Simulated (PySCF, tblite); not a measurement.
# C₅H₆BBrO: geometry, infrared bands and NMR shifts

What infrared bands and NMR shifts should C₅H₆BBrO (`C=COBC#CCBr`) show?

The runs use tblite 0.8.0 and PySCF 2.14.0, with density-fitted response routines of our own; the level of theory stands in each step. All values are computed, except where a source is named. Atoms are numbered from 0 throughout.

## 1. Starting geometry

14 atoms, charge 0, multiplicity 1; geometry from: force field or distance geometry start.

Bonds of the start (Å): C0–C1 1.34, C1–O2 1.38, O2–B3 1.50, B3–C4 1.54, C4–C5 1.21, C5–C6 1.46, C6–Br7 1.94, C0–H8 1.08, C0–H9 1.09, C1–H10 1.08, B3–H11 1.18, C6–H12 1.12, C6–H13 1.10.

## 2. Optimising the geometry with GFN2-xTB

What the job is given:

```
{"job": {"kind": "relax", "xc": "GFN2-xTB", "basis": "xTB"}, "charge": 0, "multiplicity": 1}
C      3.678100     0.445600     0.346900
C      2.665300    -0.020300    -0.394900
O      1.367400     0.088900     0.073400
B      0.207400    -0.415700    -0.726200
C     -1.218000    -0.271600    -0.166300
C     -2.341800    -0.149300     0.252600
C     -3.695400     0.001600     0.772100
Br    -3.632400     0.900900     2.492000
H      4.695100     0.356600    -0.000100
H      3.470500     0.925500     1.303700
H      2.884000    -0.502200    -1.337100
H      0.377200    -0.954500    -1.759400
H     -4.160500    -1.002400     0.909600
H     -4.297500     0.596500     0.062200
```

Launch:

```
$ OMP_NUM_THREADS=1 python probes_run.py task.json out
```

This one command runs all jobs of the session in turn.

The log of the run:

```text
step      E/eV     max force
  0    -627.95101    3.249
  1    -628.18716    2.338
  2    -628.09280    4.434
  3    -628.31489    0.790
  4    -628.33631    0.434
  5    -628.36372    0.640
  6    -628.37493    0.405
  7    -628.38580    0.251
  8    -628.39225    0.213
  9    -628.39613    0.177
 10    -628.40065    0.188
 11    -628.40504    0.243
 12    -628.40847    0.188
 13    -628.40999    0.081
 14    -628.41063    0.060
 15    -628.41109    0.077
 16    -628.41143    0.061
 17    -628.41164    0.037
 18    -628.41179    0.037
 19    -628.41195    0.060
 20    -628.41214    0.064
 21    -628.41234    0.045
 22    -628.41249    0.034
 23    -628.41259    0.029
 24    -628.41265    0.025
 25    -628.41270    0.020
 26    -628.41275    0.024
 27    -628.41280    0.023
 28    -628.41286    0.029
 29    -628.41293    0.024
 30    -628.41300    0.021
 31    -628.41306    0.020
 32    -628.41311    0.020
 33    -628.41315    0.020
 34    -628.41320    0.020
 35    -628.41325    0.021
 36    -628.41328    0.017
 37    -628.41331    0.015
 38    -628.41333    0.018
 39    -628.41337    0.022
 40    -628.41343    0.023
 41    -628.41349    0.026
 42    -628.41355    0.026
 43    -628.41361    0.024
 44    -628.41366    0.021
 45    -628.41370    0.018
 46    -628.41372    0.013
 47    -628.41375    0.019
 48    -628.41379    0.026
 49    -628.41385    0.027
 50    -628.41391    0.019
 51    -628.41396    0.023
 52    -628.41402    0.026
 53    -628.41411    0.031
 54    -628.41423    0.036
 55    -628.41435    0.026
 56    -628.41441    0.016
 57    -628.41443    0.011
 58    -628.41445    0.010
 59    -628.41446    0.008
```

Relaxation path: (not every step is listed) (the energy doesn't fall at every step)

| step | energy from step 0 (eV) | largest force (eV/Å) |
| --- | --- | --- |
| 0 | 0.0000 | 3.2485 |
| 1 | -0.2361 | 2.3380 |
| 2 | -0.1418 | 4.4343 |
| 3 | -0.3639 | 0.7902 |
| 4 | -0.3853 | 0.4339 |
| 5 | -0.4127 | 0.6395 |
| 6 | -0.4239 | 0.4052 |
| 7 | -0.4348 | 0.2515 |
| 8 | -0.4412 | 0.2132 |
| 12 | -0.4575 | 0.1875 |
| 16 | -0.4604 | 0.0608 |
| 20 | -0.4611 | 0.0637 |
| 24 | -0.4616 | 0.0247 |
| 28 | -0.4619 | 0.0291 |
| 32 | -0.4621 | 0.0200 |
| 36 | -0.4623 | 0.0167 |
| 40 | -0.4624 | 0.0227 |
| 44 | -0.4627 | 0.0211 |
| 48 | -0.4628 | 0.0262 |
| 52 | -0.4630 | 0.0264 |
| 54 | -0.4632 | 0.0359 |
| 55 | -0.4633 | 0.0257 |
| 56 | -0.4634 | 0.0156 |
| 57 | -0.4634 | 0.0115 |
| 58 | -0.4634 | 0.0100 |
| 59 | -0.4634 | 0.0085 |

Close pairs (by a distance rule), those that changed most:

| bond | before (Å) | after (Å) | change (Å) |
| --- | --- | --- | --- |
| O2–B3 | 1.497 | 1.337 | -0.160 |
| C6–Br7 | 1.942 | 1.983 | +0.041 |
| C1–O2 | 1.384 | 1.353 | -0.032 |
| C6–H12 | 1.115 | 1.091 | -0.024 |
| C5–C6 | 1.458 | 1.434 | -0.024 |
| B3–C4 | 1.538 | 1.518 | -0.020 |
| C0–C1 | 1.339 | 1.323 | -0.016 |
| C0–H9 | 1.090 | 1.076 | -0.015 |

The end geometry stands in the next job.

## 3. Harmonic vibrations with GFN2-xTB

What the job is given:

```
{"job": {"kind": "ir", "xc": "GFN2-xTB", "basis": "xTB"}, "charge": 0, "multiplicity": 1}
C      3.552315     0.451915     0.377609
C      2.590171    -0.034926    -0.388712
O      1.288723     0.035411    -0.027158
B      0.266474    -0.433770    -0.749195
C     -1.129369    -0.263176    -0.176368
C     -2.261299    -0.155331     0.229436
C     -3.586162    -0.001332     0.755962
Br    -3.571435     0.919578     2.511728
H      4.581521     0.389783     0.079312
H      3.328901     0.922014     1.318884
H      2.793283    -0.513733    -1.343375
H      0.413532    -0.965009    -1.796316
H     -4.061157    -0.967138     0.932669
H     -4.206176     0.615241     0.104014
```

The log of the run:

```text
mode    cm-1     km/mol
  1      19.6      2.73
  2      35.9      0.77
  3      97.2      5.08
  4     108.9      1.18
  5     119.2      2.73
  6     232.3      2.73
  7     247.4      1.62
  8     316.3      8.67
  9     339.4      0.12
 10     425.7      1.42
 11     486.0      1.27
 12     579.7      6.65
 13     687.8      3.27
 14     771.2     86.12
 15     797.8     10.15
 16     845.9      0.01
 17     852.6     17.30
 18     915.2      8.57
 19    1004.9     19.59
 20    1052.8     48.70
 21    1106.8      0.30
 22    1122.6     49.09
 23    1180.1     26.97
 24    1200.7     51.63
 25    1299.0     21.10
 26    1316.9    612.55
 27    1372.6     37.17
 28    1388.6      1.21
 29    1687.1     57.90
 30    2307.8     83.31
 31    2515.7    183.36
 32    2971.2      0.90
 33    2974.1      4.38
 34    2995.1     63.71
 35    3127.6      3.67
 36    3169.1     26.25
```

Which atoms move in the most intense modes:

| cm⁻¹ | km/mol | atoms |
| --- | --- | --- |
| 771 | 86.1 | H11 50 %, B3 29 % |
| 1123 | 49.1 | C1 25 %, O2 18 %, B3 12 % |
| 1201 | 51.6 | H12 26 %, H13 25 %, C6 24 % |
| 1317 | 612.5 | B3 53 %, O2 31 % |
| 1687 | 57.9 | C1 50 %, C0 42 % |
| 2308 | 83.3 | C5 52 %, C4 47 % |
| 2516 | 183.4 | H11 93 % |
| 2995 | 63.7 | H10 93 % |

## 4. NMR shieldings: PBE0/pcSseg-1

Same as in step 3 but for these lines:

```diff
@@ -1,2 +1,2 @@
-{"job": {"kind": "ir", "xc": "GFN2-xTB", "basis": "xTB"}, "charge": 0, "multiplicity": 1}
+{"job": {"kind": "nmr", "xc": "PBE0", "basis": "pcSseg-1"}, "charge": 0, "multiplicity": 1}
 C      3.552315     0.451915     0.377609
```

With the program's defaults for keys left out, this is: GIAO PBE0/pcSseg-1 NMR shielding, non-relativistic, gas phase.

The log of the run:

```text
coarse grid: 58424 points
cycle   1  E = -2867.2787832988  dE = -1.019e-01  |g| = 9.098e-01  |ddm| = 3.880e+00
cycle   2  E = -2867.1694473544  dE =  1.093e-01  |g| = 1.005e+00  |ddm| = 1.342e+00
cycle   3  E = -2867.3388474695  dE = -1.694e-01  |g| = 3.674e-01  |ddm| = 9.678e-01
cycle   4  E = -2867.3644907885  dE = -2.564e-02  |g| = 1.387e-01  |ddm| = 3.390e-01
cycle   5  E = -2867.3689108632  dE = -4.420e-03  |g| = 3.475e-02  |ddm| = 1.228e-01
cycle   6  E = -2867.3691557214  dE = -2.449e-04  |g| = 8.171e-03  |ddm| = 2.833e-02
cycle   7  E = -2867.3691696034  dE = -1.388e-05  |g| = 2.510e-03  |ddm| = 8.943e-03
cycle   8  E = -2867.3691709385  dE = -1.335e-06  |g| = 9.943e-04  |ddm| = 2.593e-03
final grid: 123768 points
cycle   9  E = -2867.3692025831  dE =  3.874e-07  |g| = 1.624e-03  |ddm| = 2.680e-03
cycle  10  E = -2867.3692012725  dE =  1.311e-06  |g| = 2.842e-03  |ddm| = 3.357e-03
cycle  11  E = -2867.3692032144  dE = -1.942e-06  |g| = 2.428e-04  |ddm| = 2.124e-03
cycle  12  E = -2867.3692032278  dE = -1.340e-08  |g| = 5.543e-05  |ddm| = 2.024e-04
cycle  13  E = -2867.3692032286  dE = -7.963e-10  |g| = 8.291e-06  |ddm| = 5.057e-05
converged SCF energy = -2867.3692032286

GIAO shielding tensors (ppm)
atom      isotropic    diamagn.    paramagn.     s11        s22        s33       span
  0 C       79.719     253.931    -174.212    -26.124    102.148    163.133    189.257
  1 C       28.669     249.910    -221.240    -78.584     69.607     94.984    173.568
  2 O       68.683     399.864    -331.181   -117.657     -0.727    324.433    442.090
  3 B       67.967     198.316    -130.349     40.205     61.324    102.370     62.166
  4 C       82.382     256.594    -174.212      2.383      5.601    239.162    236.779
  5 C       71.719     272.458    -200.739    -10.496     -8.504    234.156    244.652
  6 C      155.288     248.760     -93.472    132.622    155.018    178.224     45.603
  7 Br    2084.210    3123.341   -1039.131   1357.062   1838.973   3056.595   1699.533
  8 H       26.848      26.677       0.172     25.042     26.118     29.384      4.342
  9 H       26.356      31.421      -5.064     23.936     25.063     30.070      6.134
 10 H       24.642      28.331      -3.690     22.618     23.655     27.651      5.033
 11 H       26.785      31.153      -4.368     24.939     26.523     28.895      3.956
 12 H       27.393      27.399      -0.006     20.398     26.851     34.931     14.533
 13 H       27.392      27.530      -0.138     20.396     26.851     34.930     14.534
```

It took 36 s on 1 thread of Arm Neoverse V2, shared host; peak memory 0.78 GiB.

Shifts follow as δ = σ(reference) − σ, with reference shieldings (ppm) from runs at the same level and on the same kind of geometry: ¹H TMS 31.72, ¹³C TMS 186.9, ¹⁷O H2O 336.1, ¹¹B BF3·OEt2 100.1, ⁷⁹Br HBr 2622. The references are single molecules in the gas phase, so shifts against H2O, NH3, PH3, H3PO4 or CFCl3 are not on the usual liquid scales and can be off by tens of ppm. Atoms listed in one row are averaged.

| atoms | environment | σ (ppm) | δ (ppm) | δ scaled to CDCl3 |
| --- | --- | --- | --- | --- |
| C1 | alkene carbon bearing oxygen | 28.7 | 158.3 | 152.5 |
| C5 | alkyne carbon | 71.7 | 115.2 | 110.5 |
| C0 | β carbon of an enol-ether or enamine type C=C | 79.7 | 107.2 | 102.7 |
| C4 | alkyne carbon | 82.4 | 104.5 | 100.1 |
| C6 | propargylic sp3 CH2 bonded to Br | 155.3 | 31.6 | 14.1 |
| H10 | hydrogen on an alkene carbon bearing oxygen | 24.64 | 7.08 | 6.78 |
| H9 | hydrogen on a β carbon of an enol-ether or enamine type C=C | 26.36 | 5.36 | 5.16 |
| H11 | hydrogen on a boron bonded to C, O | 26.79 | 4.93 | – |
| H8 | hydrogen on a β carbon of an enol-ether or enamine type C=C | 26.85 | 4.87 | 4.70 |
| H12, H13 | hydrogen on a propargylic sp3 CH2 bonded to Br | 27.39 | 4.32 | 4.18 |
| O2 | oxygen bonded to C, B | 68.7 | 267.4 | – |
| B3 | boron bonded to C, O, H | 68.0 | 32.1 | – |
| Br7 | bromine bonded to C | 2084 | 538 | – |

The scaled column applies a straight-line fit of computed shieldings to shifts measured in CDCl3, with any fitted terms for Cl, Br or S neighbours (root-mean-square error 0.16 ppm for H, 1.9 ppm for C).

The run also stored atomic charges by several schemes (e):

| atoms | Mulliken | IAO | Hirshfeld | ESP fit |
| --- | --- | --- | --- | --- |
| C0 | -0.20 | -0.35 | -0.12 | -0.50 |
| C1 | 0.07 | 0.06 | 0.04 | 0.01 |
| O2 | -0.41 | -0.31 | -0.12 | -0.23 |
| B3 | 0.39 | 0.24 | 0.19 | 0.73 |
| C4 | -0.14 | -0.15 | -0.12 | -0.71 |
| C5 | -0.01 | 0.00 | -0.03 | 0.48 |
| C6 | -0.24 | -0.30 | -0.03 | -0.67 |
| Br7 | -0.15 | -0.06 | -0.06 | -0.05 |

Mayer bond orders: C0–C1 1.95, C1–O2 0.94, O2–B3 1.25, B3–C4 1.06, C4–C5 2.47, C5–C6 1.06, C6–Br7 1.06.

Orbitals, density, ELF and potential are computed afterwards from the orbital file.

Frontier orbitals at PBE0/pcSseg-1, with the share of their density that lies nearest to each atom:

| orbital | energy (eV) | lies on |
| --- | --- | --- |
| HOMO | -7.44 | C0 34 %; C1 23 %; O2 14 % |
| LUMO | -1.50 | B3 36 %; C5 21 %; C4 11 % |

ELF in a plane through or near 12 of the atoms.

Ten even steps from '0' (0.00) to '9' (1.00):
```
0000000000000000000000000000
0000000000000000000000000000
0000000000001100000000000000
0000000000069830000000000000
0000000000399970000000000000
0000001771299970022000000000
0000006998079943455200000000
0000004999023157687310000000
0000000897252674286634200000
0003871423838282467924510000
0008997772748136884852410000
0009996852488104653467200000
0007996582056001100366543000
0001436997001000003723685100
0000007999000000027745486100
0000005997000000037842785000
0000000110000000014665542000
0000000000000000001222110000
0000000000000000000000000000
0000000000000000000000000000
```
The map spans 14.3 Å across and 9.4 Å up, centred on the molecule. Atoms in the plane (x, y in Å): C0 (-3.5, -0.8), C1 (-2.6, 0.2), O2 (-1.3, 0.0), B3 (-0.4, 0.9), C4 (1.1, 0.5), C5 (2.3, 0.2), C6 (3.6, -0.1), Br7 (3.8, -2.1), H8 (-4.6, -0.7), H9 (-3.2, -1.8), H10 (-3.0, 1.2), H11 (-0.7, 2.1).

On the surface of density 0.002 e/bohr³ the electrostatic potential runs from -0.99 V near O2 to 1.30 V near H12.

## 5. Outcome

```
                                                              quantity                                 value
                             strongest single infrared mode (GFN2-xTB)                 1317 cm⁻¹, 613 km/mol
                                          zero-point energy (GFN2-xTB)                         59.6 kcal/mol
                                ¹³C shifts against TMS (PBE0/pcSseg-1)  158.3, 115.2, 107.2, 104.5, 31.6 ppm
¹H shifts against TMS (PBE0/pcSseg-1, means over atoms taken as alike)      7.08, 5.36, 4.93, 4.87, 4.32 ppm
                                ¹⁷O shifts against H2O (PBE0/pcSseg-1)                             267.4 ppm
                           ¹¹B shifts against BF3·OEt2 (PBE0/pcSseg-1)                              32.1 ppm
                               ⁷⁹Br shifts against HBr (PBE0/pcSseg-1)                               538 ppm
                                 surface potential, least and greatest                    -0.99 V and 1.30 V
```

In words: The optimisation took 59 steps and gained 0.463 eV; among the close pairs (by a distance rule), O2–B3 changed most, from 1.497 to 1.337 Å. No mode is imaginary among the 36: a minimum at this level. The strongest single mode, at 1317 cm⁻¹, moves mainly B3 and O2. GFN2-xTB is a fitted tight-binding method: band positions and strengths are rough. Its intensities can rank the bands wrongly. C6 stands next to heavy halogen, whose spin-orbit shielding this run leaves out, so the computed shift lies too far downfield, most of all for carbon beside Br or I. C1 (alkene carbon bearing oxygen) lies farthest downfield among carbon, at 158.3 ppm; an sp2 carbon further deshielded by the attached heteroatom. H10 (hydrogen on an alkene carbon bearing oxygen) lies farthest downfield among hydrogen, at 7.08 ppm; olefinic region. At PBE0/pcSseg-1: The largest span, 1700 ppm, is at Br7, where the paramagnetic term is -1039 ppm. At PBE0/pcSseg-1, counted by nearest atom on the grid, the HOMO lies on C0 34 %; C1 23 %, the LUMO on B3 36 %; C5 21 %. Spin-orbit coupling is left out, which matters for shieldings and couplings at and beside the heavy atoms.
